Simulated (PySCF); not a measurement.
**SbN: changing the method**

What do other methods print for SbN?

Program: PySCF 2.14.0. Level of theory: each script names its method and basis. These are calculated values, not measurements.

10 further runs of the same task are left out: 2 for a known fault of the program, 8 that didn't finish.

## (1) The starting structure

SbN: 2 atoms, charge 0, spin multiplicity 1.

Bond lengths: Sb1–N2 2.020 Å.

## (2) The run that the others are compared with

The input, input.py:

```python
from pyscf import gto, scf, mp

mol = gto.M(
    atom='Sb 0 0 0; N 0 0 2.02',
    basis='x2c-svpall',
    charge=0,
    spin=0,
    symmetry=True,
    verbose=3,
)
mf = scf.RHF(mol)
mf = mf.sfx2c1e()
mf.kernel()
mp.MP2(mf).kernel()
mf.dip_moment()
print('orbital energies (hartree):', mf.mo_energy[..., max(0, mol.nelec[1]-3):mol.nelec[0]+3].round(4))
```

Launch:

```sh
$ OMP_NUM_THREADS=1 python input.py
```

Output:

```text
converged SCF energy = -6531.64537759858
E(RMP2) = -6532.04325866082  E_corr = -0.397881062237066
E(SCS-RMP2) = -6532.02194523395  E_corr = -0.376567635371464
Dipole moment(X, Y, Z, Debye): -0.00000,  0.00000, -4.30980
orbital energies (hartree): [-0.4097 -0.3389 -0.3389  0.0016  0.0016  0.1326]
```

Wall time 1.2 s (1 thread of Arm Neoverse V2, shared host); peak memory 0.14 GiB.

In short: E(SCF) = -6531.645378 Eh, E(MP2) − E(SCF) = -0.39788 Eh, μ = 4.31 D (of the SCF density).

The bond length is a typed value, not an optimised one.

## (3) Population analysis

Variant 1 changes step after the SCF: mp2 → analyze.

The input, input.py:

```python
from pyscf import gto, scf

mol = gto.M(
    atom='Sb 0 0 0; N 0 0 2.02',
    basis='x2c-svpall',
    charge=0,
    spin=0,
    symmetry=True,
    verbose=3,
)
mf = scf.RHF(mol)
mf = mf.sfx2c1e()
mf.kernel()
mf.analyze()
print('orbital energies (hartree):', mf.mo_energy[..., max(0, mol.nelec[1]-3):mol.nelec[0]+3].round(4))
```

Launch:

```sh
$ OMP_NUM_THREADS=1 python input.py
```

Output:

```text
converged SCF energy = -6531.64537759858
Wave-function symmetry id = 0
occupancy for each irrep:     A1  E1x  E1y  E2x  E2y
                              13    6    6    2    2
**** MO energy ****
MO #1 (A1 #1), energy= -1126.04347835579 occ= 2
MO #2 (A1 #2), energy= -174.805085301704 occ= 2
MO #3 (E1x #1), energy= -156.812258456062 occ= 2
MO #4 (E1y #1), energy= -156.812258456062 occ= 2
MO #5 (A1 #3), energy= -156.811773077161 occ= 2
MO #6 (A1 #4), energy= -35.7710051913008 occ= 2
MO #7 (E1x #2), energy= -29.7410184258711 occ= 2
MO #8 (E1y #2), energy= -29.7410184258711 occ= 2
MO #9 (A1 #5), energy= -29.7389135471144 occ= 2
MO #10 (E2x #1), energy= -20.5018131168871 occ= 2
MO #11 (E2y #1), energy= -20.5018131168871 occ= 2
MO #12 (E1x #3), energy= -20.5000673594927 occ= 2
MO #13 (E1y #3), energy= -20.5000673594927 occ= 2
MO #14 (A1 #6), energy= -20.499498774374 occ= 2
MO #15 (A1 #7), energy= -15.6553014210359 occ= 2
MO #16 (A1 #8), energy= -6.5058073871982 occ= 2
MO #17 (E1x #4), energy= -4.56754930073236 occ= 2
MO #18 (E1y #4), energy= -4.56754930073236 occ= 2
MO #19 (A1 #9), energy= -4.56324230434821 occ= 2
MO #20 (E2x #2), energy= -1.64876785328978 occ= 2
MO #21 (E2y #2), energy= -1.64876785328978 occ= 2
MO #22 (A1 #10), energy= -1.64712486641197 occ= 2
MO #23 (E1x #5), energy= -1.64412623339648 occ= 2
MO #24 (E1y #5), energy= -1.64412623339648 occ= 2
MO #25 (A1 #11), energy= -0.979361855153465 occ= 2
MO #26 (A1 #12), energy= -0.63487061851392 occ= 2
MO #27 (A1 #13), energy= -0.409712192835602 occ= 2
MO #28 (E1x #6), energy= -0.338935999173933 occ= 2
MO #29 (E1y #6), energy= -0.338935999173933 occ= 2
MO #30 (E1x #7), energy= 0.00160799548068535 occ= 0
MO #31 (E1y #7), energy= 0.00160799548068535 occ= 0
MO #32 (A1 #14), energy= 0.132552915553847 occ= 0
MO #33 (A1 #15), energy= 0.269100189257027 occ= 0
MO #34 (E2x #3), energy= 0.454480036121884 occ= 0
MO #35 (E2y #3), energy= 0.454480036121884 occ= 0
MO #36 (E1x #8), energy= 0.516674522329246 occ= 0
MO #37 (E1y #8), energy= 0.516674522329246 occ= 0
MO #38 (A1 #16), energy= 0.635518754661073 occ= 0
MO #39 (E1x #9), energy= 0.648547432049735 occ= 0
MO #40 (E1y #9), energy= 0.648547432049735 occ= 0
MO #41 (A1 #17), energy= 0.70556460355224 occ= 0
MO #42 (A1 #18), energy= 0.971971485597391 occ= 0
MO #43 (E1x #10), energy= 1.07906535681207 occ= 0
MO #44 (E1y #10), energy= 1.07906535681207 occ= 0
MO #45 (A1 #19), energy= 1.25721566873519 occ= 0
MO #46 (E2x #4), energy= 2.49272641591477 occ= 0
MO #47 (E2y #4), energy= 2.49272641591477 occ= 0
MO #48 (E1x #11), energy= 2.53821483099088 occ= 0
MO #49 (E1y #11), energy= 2.53821483099088 occ= 0
MO #50 (A1 #20), energy= 2.72727359415599 occ= 0
 ** Mulliken atomic charges  **
charge of    0Sb =      0.38842
charge of    1N =     -0.38842
Dipole moment(X, Y, Z, Debye): -0.00000,  0.00000, -4.30980
orbital energies (hartree): [-0.4097 -0.3389 -0.3389  0.0016  0.0016  0.1326]
```

Run time: 1.2 s. Hardware: 1 thread of Arm Neoverse V2, shared host.

Outcome: E(SCF) = -6531.645378 Eh (no change), μ = 4.31 D.

## (4) Bhandhlyp (RKS)

Variant 2 changes functional: none (Hartree–Fock) → bhandhlyp; SCF type: RHF → RKS; step after the SCF: mp2 → analyze.

The input, input.py:

```python
from pyscf import gto, dft

mol = gto.M(
    atom='Sb 0 0 0; N 0 0 2.02',
    basis='x2c-svpall',
    charge=0,
    spin=0,
    symmetry=True,
    verbose=3,
)
mf = dft.RKS(mol, xc='bhandhlyp')
mf = mf.sfx2c1e()
mf.kernel()
mf.analyze()
print('orbital energies (hartree):', mf.mo_energy[..., max(0, mol.nelec[1]-3):mol.nelec[0]+3].round(4))
```

Launch:

```sh
$ OMP_NUM_THREADS=1 python input.py
```

Output:

```text
converged SCF energy = -6534.7496126705
Wave-function symmetry id = 0
occupancy for each irrep:     A1  E1x  E1y  E2x  E2y
                              13    6    6    2    2
**** MO energy ****
MO #1 (A1 #1), energy= -1118.88120013867 occ= 2
MO #2 (A1 #2), energy= -171.992832290834 occ= 2
MO #3 (E1x #1), energy= -154.431512328398 occ= 2
MO #4 (E1y #1), energy= -154.431512328398 occ= 2
MO #5 (A1 #3), energy= -154.430941689499 occ= 2
MO #6 (A1 #4), energy= -34.4749564617577 occ= 2
MO #7 (E1x #2), energy= -28.6592420237596 occ= 2
MO #8 (E1y #2), energy= -28.6592420237596 occ= 2
MO #9 (A1 #5), energy= -28.6571020588942 occ= 2
MO #10 (E2x #1), energy= -19.7313814614465 occ= 2
MO #11 (E2y #1), energy= -19.7313814614465 occ= 2
MO #12 (E1x #3), energy= -19.729770930926 occ= 2
MO #13 (E1y #3), energy= -19.729770930926 occ= 2
MO #14 (A1 #6), energy= -19.7292604015402 occ= 2
MO #15 (A1 #7), energy= -14.8723311015362 occ= 2
MO #16 (A1 #8), energy= -5.99774643819592 occ= 2
MO #17 (E1x #4), energy= -4.16933409148505 occ= 2
MO #18 (E1y #4), energy= -4.16933409148505 occ= 2
MO #19 (A1 #9), energy= -4.16434421486013 occ= 2
MO #20 (E2x #2), energy= -1.45549239273546 occ= 2
MO #21 (E2y #2), energy= -1.45549239273546 occ= 2
MO #22 (A1 #10), energy= -1.45317049663392 occ= 2
MO #23 (E1x #5), energy= -1.4508560710256 occ= 2
MO #24 (E1y #5), energy= -1.4508560710256 occ= 2
MO #25 (A1 #11), energy= -0.825428332512161 occ= 2
MO #26 (A1 #12), energy= -0.555548915567359 occ= 2
MO #27 (A1 #13), energy= -0.33492767035595 occ= 2
MO #28 (E1x #6), energy= -0.297160056597888 occ= 2
MO #29 (E1y #6), energy= -0.297160056597888 occ= 2
MO #30 (E1x #7), energy= -0.0794934179678162 occ= 0
MO #31 (E1y #7), energy= -0.0794934179678162 occ= 0
MO #32 (A1 #14), energy= 0.0468715805143858 occ= 0
MO #33 (A1 #15), energy= 0.182381790760541 occ= 0
MO #34 (E2x #3), energy= 0.349892504477678 occ= 0
MO #35 (E2y #3), energy= 0.349892504477678 occ= 0
MO #36 (E1x #8), energy= 0.400913182777213 occ= 0
MO #37 (E1y #8), energy= 0.400913182777213 occ= 0
MO #38 (A1 #16), energy= 0.514990023003152 occ= 0
MO #39 (E1x #9), energy= 0.522088318627219 occ= 0
MO #40 (E1y #9), energy= 0.522088318627219 occ= 0
MO #41 (A1 #17), energy= 0.570683904705245 occ= 0
MO #42 (A1 #18), energy= 0.823237521162115 occ= 0
MO #43 (E1x #10), energy= 0.901081866133673 occ= 0
MO #44 (E1y #10), energy= 0.901081866133673 occ= 0
MO #45 (A1 #19), energy= 1.09100822289237 occ= 0
MO #46 (E2x #4), energy= 2.28264967543205 occ= 0
MO #47 (E2y #4), energy= 2.28264967543205 occ= 0
MO #48 (E1x #11), energy= 2.32691245962142 occ= 0
MO #49 (E1y #11), energy= 2.32691245962142 occ= 0
MO #50 (A1 #20), energy= 2.50840907526253 occ= 0
 ** Mulliken atomic charges  **
charge of    0Sb =      0.37073
charge of    1N =     -0.37073
Dipole moment(X, Y, Z, Debye): -0.00000,  0.00000, -3.89216
orbital energies (hartree): [-0.3349 -0.2972 -0.2972 -0.0795 -0.0795  0.0469]
```

It took 2.6 s on 1 thread of Arm Neoverse V2, shared host.

This run: E(SCF) = -6534.749613 Eh, μ = 3.89 D.

## (5) Bp86 (RKS)

Variant 3 changes functional: none (Hartree–Fock) → bp86; SCF type: RHF → RKS; step after the SCF: mp2 → analyze.

The input, input.py:

```python
from pyscf import gto, dft

mol = gto.M(
    atom='Sb 0 0 0; N 0 0 2.02',
    basis='x2c-svpall',
    charge=0,
    spin=0,
    symmetry=True,
    verbose=3,
)
mf = dft.RKS(mol, xc='bp86')
mf = mf.sfx2c1e()
mf.kernel()
mf.analyze()
print('orbital energies (hartree):', mf.mo_energy[..., max(0, mol.nelec[1]-3):mol.nelec[0]+3].round(4))
```

Launch:

```sh
$ OMP_NUM_THREADS=1 python input.py
```

Output:

```text
converged SCF energy = -6535.57682555618
Wave-function symmetry id = 0
occupancy for each irrep:     A1  E1x  E1y  E2x  E2y
                              13    6    6    2    2
**** MO energy ****
MO #1 (A1 #1), energy= -1111.72266238582 occ= 2
MO #2 (A1 #2), energy= -169.149784073052 occ= 2
MO #3 (E1x #1), energy= -152.008578029651 occ= 2
MO #4 (E1y #1), energy= -152.008578029651 occ= 2
MO #5 (A1 #3), energy= -152.007938780642 occ= 2
MO #6 (A1 #4), energy= -33.1603841690096 occ= 2
MO #7 (E1x #2), energy= -27.5541452813011 occ= 2
MO #8 (E1y #2), energy= -27.5541452813011 occ= 2
MO #9 (A1 #5), energy= -27.5521109916945 occ= 2
MO #10 (E2x #1), energy= -18.932891604101 occ= 2
MO #11 (E2y #1), energy= -18.932891604101 occ= 2
MO #12 (E1x #3), energy= -18.9315025257976 occ= 2
MO #13 (E1y #3), energy= -18.9315025257976 occ= 2
MO #14 (A1 #6), energy= -18.9310969959974 occ= 2
MO #15 (A1 #7), energy= -14.0617605288811 occ= 2
MO #16 (A1 #8), energy= -5.46610141475533 occ= 2
MO #17 (E1x #4), energy= -3.74802470098138 occ= 2
MO #18 (E1y #4), energy= -3.74802470098138 occ= 2
MO #19 (A1 #9), energy= -3.7426942991044 occ= 2
MO #20 (E2x #2), energy= -1.23893900870598 occ= 2
MO #21 (E2y #2), energy= -1.23893900870598 occ= 2
MO #22 (A1 #10), energy= -1.23636451913813 occ= 2
MO #23 (E1x #5), energy= -1.23450905317539 occ= 2
MO #24 (E1y #5), energy= -1.23450905317539 occ= 2
MO #25 (A1 #11), energy= -0.657676616946809 occ= 2
MO #26 (A1 #12), energy= -0.455755884184713 occ= 2
MO #27 (A1 #13), energy= -0.249084383500182 occ= 2
MO #28 (E1x #6), energy= -0.238886155412431 occ= 2
MO #29 (E1y #6), energy= -0.238886155412431 occ= 2
MO #30 (E1x #7), energy= -0.143313855044063 occ= 0
MO #31 (E1y #7), energy= -0.143313855044063 occ= 0
MO #32 (A1 #14), energy= -0.0233404106259494 occ= 0
MO #33 (A1 #15), energy= 0.116932596431497 occ= 0
MO #34 (E2x #3), energy= 0.257899699461476 occ= 0
MO #35 (E2y #3), energy= 0.257899699461476 occ= 0
MO #36 (E1x #8), energy= 0.298816801796111 occ= 0
MO #37 (E1y #8), energy= 0.298816801796111 occ= 0
MO #38 (A1 #16), energy= 0.415467429617493 occ= 0
MO #39 (E1x #9), energy= 0.42021552794108 occ= 0
MO #40 (E1y #9), energy= 0.42021552794108 occ= 0
MO #41 (A1 #17), energy= 0.455242564909738 occ= 0
MO #42 (A1 #18), energy= 0.693775479654841 occ= 0
MO #43 (E1x #10), energy= 0.752294562066026 occ= 0
MO #44 (E1y #10), energy= 0.752294562066026 occ= 0
MO #45 (A1 #19), energy= 0.947159608959355 occ= 0
MO #46 (E2x #4), energy= 2.0805530237402 occ= 0
MO #47 (E2y #4), energy= 2.0805530237402 occ= 0
MO #48 (E1x #11), energy= 2.12482955465792 occ= 0
MO #49 (E1y #11), energy= 2.12482955465792 occ= 0
MO #50 (A1 #20), energy= 2.30106210115126 occ= 0
 ** Mulliken atomic charges  **
charge of    0Sb =      0.32959
charge of    1N =     -0.32959
Dipole moment(X, Y, Z, Debye): -0.00000,  0.00000, -3.23895
orbital energies (hartree): [-0.2491 -0.2389 -0.2389 -0.1433 -0.1433 -0.0233]
```

Wall time 3.2 s (1 thread of Arm Neoverse V2, shared host).

Result: E(SCF) = -6535.576826 Eh, μ = 3.24 D.

## (6) Side by side

```
                run  E(SCF) (hartree)  from base (eV)  gap (eV)  SCF dipole (D)               after the SCF
               base      -6531.645378               0      9.27            4.31  MP2 correlation -10.827 eV
population analysis      -6531.645378          0.0000      9.27            4.31                         n/a
    bhandhlyp (RKS)      -6534.749613  not comparable      5.92            3.89                         n/a
         bp86 (RKS)      -6535.576826  not comparable      2.60            3.24                         n/a
```

Wall time on 1 thread of Arm Neoverse V2, shared host, start-up included: base 1.2 s; population analysis 1.2 s; bhandhlyp (RKS) 2.6 s; bp86 (RKS) 3.2 s.

**Reading.** The gap between the frontier levels is 2.6 eV with bp86 (0 % exact exchange) and 5.9 eV with bhandhlyp (50 %): exact exchange opens it. Total energies of different functionals can't be compared with each other; differences within one functional can.
